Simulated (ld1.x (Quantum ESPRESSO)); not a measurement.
# An ultrasoft potential for Sr, from input to tests

Task: generate the file, and judge it by its errors in other configurations, its logarithmic derivatives, its ghosts and its cutoff.

Method: ld1.x (Quantum ESPRESSO) 7.5, PBE, scalar-relativistic.

## 1. The atom and the settings

The settings as typed:

```json
{
  "element": "strontium (Sr, Z = 38)",
  "type": "ultrasoft",
  "frozen core": "[Ar] 3d10",
  "valence charge": "10",
  "reference configuration": "4s2 4p6 4d0 5s2 5p0",
  "partial waves": "4s (bound): rcut 2.30, rcutus 2.65 bohr; 5s (bound): rcut 2.30, rcutus 2.65 bohr; 4p (bound): rcut 2.10, rcutus 2.30 bohr; 5p (bound, empty): rcut 2.10, rcutus 2.30 bohr; 4d (bound, empty): rcut 2.30, rcutus 2.65 bohr; 4d channel at 0.55 Ry: rcut 2.30, rcutus 2.65 bohr; 4f channel at -0.15 Ry: rcut 2.40, rcutus 2.90 bohr",
  "local potential": "all-electron potential smoothed inside 1.80 bohr (lloc = -1)",
  "core correction": "not asked for",
  "augmentation charge": "PSQ, radius 2.15 bohr"
}
```

The outer shells as boxes (Hund's rule for the drawing; the calculation is spin-unpolarised):

```
[Ar] core
3d [↑↓][↑↓][↑↓][↑↓][↑↓]
4s [↑↓]
4p [↑↓][↑↓][↑↓]
4d [  ][  ][  ][  ][  ]
5s [↑↓]
5p [  ][  ][  ]
```

The nodes and maxima of the atom's own shells, from an earlier all-electron run, set the scale for the radii.

All-electron outer shells of the reference configuration (PBE, scalar-relativistic, ld1.x):

| shell | level (eV) | outermost node (bohr) | outermost maximum (bohr) |
| --- | --- | --- | --- |
| 3p | -256.15 | 0.19 | 0.43 |
| 3d | -128.02 | – | 0.38 |
| 4s | -40.90 | 0.59 | 1.19 |
| 4p | -22.82 | 0.61 | 1.33 |
| 5s | -3.53 | 1.65 | 3.72 |
| 5p | -1.28 | 1.96 | 4.83 |
| 4d | -1.28 | 0.65 | 2.12 |

## 2. Generation

Contents of Sr.in:

```
 &input
   title='Sr', zed=38., rel=1, dft='PBE', iswitch=3,
   config='[Kr] 4d0 4f-2 5s2 5p0',
   nld=4, rlderiv=3.15, eminld=-5.0, emaxld=5.0, deld=0.02
 /
 &inputp
   pseudotype=3, tm=.true., lloc=-1, rcloc=1.80,
   nlcc=.false.,
   which_augfun='PSQ', rmatch_augfun=2.15,
   file_pseudopw='Sr.UPF', file_wfcaegen='ae.wfc', file_wfcncgen='nc.wfc', file_beta='beta', file_chi='chi', file_wfcusgen='us.wfc'
 /
7
4S  1  0   2.00   0.00  2.30  2.65  0.0
5S  2  0   2.00   0.00  2.30  2.65  0.0
4P  2  1   6.00   0.00  2.10  2.30  0.0
5P  3  1   0.00   0.00  2.10  2.30  0.0
4D  3  2   0.00   0.00  2.30  2.65  0.0
4D  3  2   0.00   0.55  2.30  2.65  0.0
4F  4  3  -2.00  -0.15  2.40  2.90  0.0
 &test
   configts(1)='4s2 4p6 4d0 5s2 5p0'
 /
```

The run is started by

```console
$ ld1.x < Sr.in > Sr.out
```

Output in Sr.out (without the banner and most projector matrices):

```text
     Program LD1 v.7.5

     !!!!!!!!!!!!!!!!!!! WARNING !!!!!!!!!!!!!!!!!!!!!!!
     Message from routine ld1_readin:
     US requires at least two energies per channel 4F
     !!!!!!!!!!!!!!!!!!!!!!!!!!!!!!!!!!!!!!!!!!!!!!!!!!!
     --------------------------- All-electron run ----------------------------

     Sr
     scalar relativistic calculation

     atomic number is 38.00
     dft =PBE   lsd =0 sic =0 latt =0  beta=0.20 tr2=1.0E-14
     Exchange-correlation= PBE
                           (   1   4   3   4   0   0   0)
     mesh =1221 r(mesh) = 100.72700 a.u. xmin = -7.00 dx = 0.01250
     1 Ry =  13.60569312 eV, c = 137.03599908

     n l     nl                  e(Ry)          e(Ha)          e(eV)
     1 0     1S 1( 2.00)     -1171.3786      -585.6893    -15937.4181
     2 0     2S 1( 2.00)      -158.6122       -79.3061     -2158.0285
     2 1     2P 1( 6.00)      -140.9331       -70.4665     -1917.4921
     3 0     3S 1( 2.00)       -24.5324       -12.2662      -333.7798
     3 1     3P 1( 6.00)       -18.8270        -9.4135      -256.1538
     4 0     4S 1( 2.00)        -3.0061        -1.5030       -40.9001
     4 1     4P 1( 6.00)        -1.6774        -0.8387       -22.8219
     3 2     3D 1(10.00)        -9.4090        -4.7045      -128.0157
     4 2     4D 1( 0.00)        -0.0942        -0.0471        -1.2814
     5 0     5S 1( 2.00)        -0.2592        -0.1296        -3.5260
     5 1     5P 1( 0.00)        -0.0944        -0.0472        -1.2843

     final scf error:  6.2E-15 reached in  32 iterations

     Etot =   -6358.990249 Ry,   -3179.495124 Ha,  -86518.469900 eV

     Ekin =    6521.055645 Ry,    3260.527822 Ha,   88723.481941 eV
     Encl =  -15314.343636 Ry,   -7657.171818 Ha, -208362.259894 eV
     Eh   =    2644.142363 Ry,    1322.071181 Ha,   35975.389561 eV
     Exc  =    -209.844620 Ry,    -104.922310 Ha,   -2855.081508 eV

     normalization and overlap integrals

     s(1S/1S) =  1.000000  <r> =   0.0392  <r2> =    0.0021  r(max) =   0.0257
     s(2S/2S) =  1.000000  <r> =   0.1725  <r2> =    0.0351  r(max) =   0.1459
     s(2P/2P) =  1.000000  <r> =   0.1504  <r2> =    0.0277  r(max) =   0.1165
     s(3S/3S) =  1.000000  <r> =   0.4920  <r2> =    0.2779  r(max) =   0.4382
     s(3P/3P) =  1.000000  <r> =   0.4985  <r2> =    0.2901  r(max) =   0.4328
     s(4S/4S) =  1.000000  <r> =   1.3570  <r2> =    2.0936  r(max) =   1.1911
     s(4P/4P) =  1.000000  <r> =   1.5674  <r2> =    2.8342  r(max) =   1.3330
     s(3D/3D) =  1.000000  <r> =   0.4983  <r2> =    0.3028  r(max) =   0.3772
     s(4D/4D) =  1.000000  <r> =   3.5366  <r2> =   16.3130  r(max) =   2.1168
     s(5S/5S) =  1.000000  <r> =   4.3329  <r2> =   21.4037  r(max) =   3.7151
     s(5P/5P) =  1.000000  <r> =   5.9219  <r2> =   40.4549  r(max) =   4.8303

     ------------------------ End of All-electron run ------------------------

     --------------------- Generating US pseudopotential ---------------------

      Generating local potential from pseudized AE potential:
      Matching radius rcloc =   1.8000

      Local pseudo, rcloc= 1.799 Estimated cut-off energy=     7.66 Ry
      Wfc-us  4S rcutus= 2.618  Estimated cut-off energy=     8.31 Ry
      Wfc-us  5S rcutus= 2.618  Estimated cut-off energy=    17.05 Ry
      Wfc-us  4P rcutus= 2.310  Estimated cut-off energy=    15.66 Ry
      Wfc-us  5P rcutus= 2.310  Estimated cut-off energy=    28.16 Ry
      Wfc-us  4D rcutus= 2.618  Estimated cut-off energy=    16.36 Ry
      Wfc-us  4D rcutus= 2.618  Estimated cut-off energy=    19.17 Ry
      Wfc-us  4F rcutus= 2.893  Estimated cut-off energy=    16.60 Ry

     Q pseudized with Bessel functions
     Expected ecutrho=     111.7231 due to l1=  2   l2=  2

     ------------------- End of pseudopotential generation -------------------

     [... the all-electron block is printed once more ...]


     Computing logarithmic derivative in   3.13831
     Computing logarithmic derivative in   3.13831
     Computing the partial wave expansion
     R is outside the sphere for l=    0 j= 0.00
     R is outside the sphere for l=    0 j= 0.00
     R is outside the sphere for l=    1 j= 0.00
     R is outside the sphere for l=    1 j= 0.00
     R is outside the sphere for l=    2 j= 0.00
     R is outside the sphere for l=    2 j= 0.00
     R is outside the sphere for l=    3 j= 0.00

     ---------------------- Testing the pseudopotential ----------------------

     Sr
     scalar relativistic calculation

     atomic number is 38.00   valence charge is 10.00
     dft =PBE   lsd =0 sic =0 latt =0  beta=0.20 tr2=1.0E-14
     mesh =1221 r(mesh) = 100.72700 xmin = -7.00 dx = 0.01250

     n l     nl             e AE (Ry)        e PS (Ry)    De AE-PS (Ry)
     1 0     4S   1( 2.00)       -3.00610       -3.00607       -0.00003
     2 1     4P   1( 6.00)       -1.67738       -1.67736       -0.00002
     3 2     4D   1( 0.00)       -0.09418       -0.09417       -0.00001
     2 0     5S   1( 2.00)       -0.25916       -0.25915       -0.00000
     3 1     5P   1( 0.00)       -0.09440       -0.09439       -0.00000

     eps = 8.3E-16  iter =  4

     Etot =   -6358.990249 Ry,   -3179.495124 Ha,  -86518.469900 eV
     Etotps =   -62.269399 Ry,     -31.134700 Ha,    -847.218334 eV

     Ekin =      18.305390 Ry,       9.152695 Ha,     249.057522 eV
     Encl =    -127.963838 Ry,     -63.981919 Ha,   -1741.036712 eV
     Ehrt =      48.161180 Ry,      24.080590 Ha,     655.266241 eV
     Ecxc =      -8.348031 Ry,      -4.174016 Ha,    -113.580753 eV
     Epseu=       7.575900 Ry,       3.787950 Ha,     103.075367 eV

     ---------------------- End of pseudopotential test ----------------------
```

It took 3.5 s on 1 thread of Intel Xeon Platinum 8375C at 2.90GHz, shared host. This counts the later configuration tests of the new file too.

All-electron and pseudo partial waves u(r) = r·R(r), from the program's wave files:

| r (bohr) | 5s AE | 5s PS |
| --- | --- | --- |
| 0.145 | 0.0777 | 0.2008 |
| 0.290 | -0.1139 | 0.3830 |
| 0.435 | -0.1225 | 0.5303 |
| 0.580 | 0.0010 | 0.6306 |
| 0.725 | 0.1310 | 0.6774 |
| 0.870 | 0.2144 | 0.6706 |
| 1.015 | 0.2433 | 0.6153 |
| 1.160 | 0.2267 | 0.5213 |
| 1.305 | 0.1778 | 0.4013 |
| 1.450 | 0.1092 | 0.2687 |
| 1.595 | 0.0309 | 0.1356 |
| 1.740 | -0.0497 | 0.0117 |
| 1.885 | -0.1277 | -0.0970 |
| 2.030 | -0.2002 | -0.1881 |
| 2.175 | -0.2655 | -0.2624 |
| 2.320 | -0.3228 | -0.3227 |
| 2.465 | -0.3722 | -0.3723 |
| 2.610 | -0.4138 | -0.4138 |
| 2.755 | -0.4483 | -0.4483 |
| 2.900 | -0.4761 | -0.4761 |
| 3.045 | -0.4980 | -0.4980 |
| 3.190 | -0.5146 | -0.5146 |
| 3.335 | -0.5265 | -0.5265 |
| 3.480 | -0.5340 | -0.5340 |
| 3.625 | -0.5376 | -0.5376 |
| 3.770 | -0.5377 | -0.5377 |

(Continued in part 2 of 2.)
